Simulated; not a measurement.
This script for the Python package of the program (0.2.0) starts 8 runs on CH3GeNO, SMILES O=C=[N][GeH3]. What input does the engine get in each?

`scan_ch3geno.py`
```python
# -*- coding: utf-8 -*-
'''Potential curve of CH3GeNO along one bond.'''

import dft
import numpy as np

GEOMETRY = '''
O     0.90960   -2.27120    1.54860
C     0.94260   -1.12820    0.97730
N     1.00090    0.00570    0.39120
Ge   -0.34710    0.69530   -0.54330
H    -0.04710    2.05920   -1.15300
H    -1.63060    0.85860    0.41600
H    -0.76710   -0.28730   -1.68250
'''


def main():
    system = dft.Crystal.molecule()
    for line in GEOMETRY.strip().splitlines():
        symbol, *xyz = line.split()
        system = system.atom(symbol, [float(v) for v in xyz])

    symbols = [site.symbol for site in system.cartesian_sites]
    start = np.array([site.position_ang for site in system.cartesian_sites])
    axis = (start[1] - start[2]) / np.linalg.norm(start[1] - start[2])
    moving = [0, 1]
    lengths, energies = [1.124, 1.176, 1.227, 1.278, 1.329, 1.38, 1.431, 1.508], []
    for length in lengths:
        xyz = start.copy()
        xyz[moving] += (length - np.linalg.norm(start[1] - start[2])) * axis
        point = dft.Crystal.molecule()
        for symbol, xyz in zip(symbols, xyz):
            point = point.atom(symbol, xyz.tolist())
        model = (
            point.calculation()
            .basis(gaussian='def2-SVP')
            .functional('B3LYP', dispersion='d3bj')
        )
        r = model.run(threads=1).report
        energies.append(r['free_energy_ev'])
        print(f'r = {length:6.3f} A  E = {energies[-1]:.5f} eV  <S^2> = {abs(r["mean_field"]["state"]["spin_squared"]):.3f}')

    # quartic fit about the minimum
    fit = np.polynomial.Polynomial.fit(lengths, np.array(energies) - min(energies), 4).convert()
    roots = [r.real for r in fit.deriv().roots() if abs(r.imag) < 1e-9 and fit.deriv(2)(r.real) > 0]
    r_e = min(roots, key=lambda r: abs(r - lengths[int(np.argmin(energies))]))
    print(f'minimum of the fit at {r_e:.4f} A, force constant {fit.deriv(2)(r_e):.2f} eV/A^2')


if __name__ == '__main__':
    main()
```

Run 1:
```yaml
crystal:
  periodic: [false, false, false]
  atoms:
    - { symbol: O, position_ang: [0.9166151044360319, -2.134760430188394, 1.4780759397948828] }
    - { symbol: C, position_ang: [0.9496151044360319, -0.9917604301883942, 0.9067759397948829] }
    - { symbol: "N", position_ang: [1.0009, 0.0057, 0.3912] }
    - { symbol: Ge, position_ang: [-0.3471, 0.6953, -0.5433] }
    - { symbol: H, position_ang: [-0.0471, 2.0592, -1.153] }
    - { symbol: H, position_ang: [-1.6306, 0.8586, 0.416] }
    - { symbol: H, position_ang: [-0.7671, -0.2873, -1.6825] }
basis:
  gaussian:
    orbitals: def2-SVP
hamiltonian:
  xc: b3lyp
  dispersion: d3bj
```

Run 2, against run 1:
```diff
-    - { symbol: O, position_ang: [0.9166151044360319, -2.134760430188394, 1.4780759397948828] }
-    - { symbol: C, position_ang: [0.9496151044360319, -0.9917604301883942, 0.9067759397948829] }
+    - { symbol: O, position_ang: [0.9142424936092292, -2.1809062863892805, 1.5019282074722262] }
+    - { symbol: C, position_ang: [0.9472424936092292, -1.0379062863892805, 0.9306282074722262] }
```

Run 3, against run 1:
```diff
-    - { symbol: O, position_ang: [0.9166151044360319, -2.134760430188394, 1.4780759397948828] }
-    - { symbol: C, position_ang: [0.9496151044360319, -0.9917604301883942, 0.9067759397948829] }
+    - { symbol: O, position_ang: [0.911915509913711, -2.2261647222786114, 1.525321777694236] }
+    - { symbol: C, position_ang: [0.944915509913711, -1.0831647222786118, 0.954021777694236] }
```

Run 4, against run 1:
```diff
-    - { symbol: O, position_ang: [0.9166151044360319, -2.134760430188394, 1.4780759397948828] }
-    - { symbol: C, position_ang: [0.9496151044360319, -0.9917604301883942, 0.9067759397948829] }
+    - { symbol: O, position_ang: [0.9095885262181929, -2.2714231581679427, 1.5487153479162459] }
+    - { symbol: C, position_ang: [0.9425885262181929, -1.1284231581679427, 0.9774153479162458] }
```

Run 5, against run 1:
```diff
-    - { symbol: O, position_ang: [0.9166151044360319, -2.134760430188394, 1.4780759397948828] }
-    - { symbol: C, position_ang: [0.9496151044360319, -0.9917604301883942, 0.9067759397948829] }
+    - { symbol: O, position_ang: [0.9072615425226748, -2.3166815940572736, 1.5721089181382557] }
+    - { symbol: C, position_ang: [0.9402615425226748, -1.1736815940572738, 1.0008089181382556] }
```

Run 6, against run 1:
```diff
-    - { symbol: O, position_ang: [0.9166151044360319, -2.134760430188394, 1.4780759397948828] }
-    - { symbol: C, position_ang: [0.9496151044360319, -0.9917604301883942, 0.9067759397948829] }
+    - { symbol: O, position_ang: [0.9049345588271567, -2.3619400299466045, 1.5955024883602653] }
+    - { symbol: C, position_ang: [0.9379345588271567, -1.2189400299466047, 1.0242024883602654] }
```

Run 7, against run 1:
```diff
-    - { symbol: O, position_ang: [0.9166151044360319, -2.134760430188394, 1.4780759397948828] }
-    - { symbol: C, position_ang: [0.9496151044360319, -0.9917604301883942, 0.9067759397948829] }
+    - { symbol: O, position_ang: [0.9026075751316385, -2.4071984658359358, 1.6188960585822754] }
+    - { symbol: C, position_ang: [0.9356075751316385, -1.264198465835936, 1.0475960585822752] }
```

Run 8, against run 1:
```diff
-    - { symbol: O, position_ang: [0.9166151044360319, -2.134760430188394, 1.4780759397948828] }
-    - { symbol: C, position_ang: [0.9496151044360319, -0.9917604301883942, 0.9067759397948829] }
+    - { symbol: O, position_ang: [0.899094286022719, -2.4755298298257102, 1.6542157626429568] }
+    - { symbol: C, position_ang: [0.932094286022719, -1.3325298298257102, 1.0829157626429566] }
```

Running `python scan_ch3geno.py` prints:
```text
r =  1.124 A  E = -61131.13533 eV  <S^2> = 0.000
r =  1.176 A  E = -61131.49423 eV  <S^2> = 0.000
r =  1.227 A  E = -61131.53882 eV  <S^2> = 0.000
r =  1.278 A  E = -61131.36449 eV  <S^2> = 0.000
r =  1.329 A  E = -61131.03617 eV  <S^2> = 0.000
r =  1.380 A  E = -61130.60385 eV  <S^2> = 0.000
r =  1.431 A  E = -61130.10621 eV  <S^2> = 0.000
r =  1.508 A  E = -61129.29570 eV  <S^2> = 0.000
minimum of the fit at 1.2103 A, force constant 93.98 eV/A^2
```

Total energies depend on the basis set; only differences at equal settings carry meaning. The rest of the molecule is held rigid at a force-field or estimated start geometry, and the basis set is modest; single-reference methods fail as a bond breaks. b3lyp holds the VWN-RPA fit, as in Gaussian; the form of ORCA and Turbomole is b3lyp5. The orbitals are restricted, so S² is zero by construction. Toward dissociation an unrestricted state can lie under the restricted one, by tenths of an eV for polar bonds under a functional and by 1 to 2 eV or more for others. Timing: 11 s on 1 thread of Intel(R) Xeon(R) 6975P-C (Granite Rapids) (shared host), peak memory 0.25 GiB.

(A comment or docstring line of the script was reworded after the run, the code is as it ran; lines on the test bed's own set-up are left out of the output.)
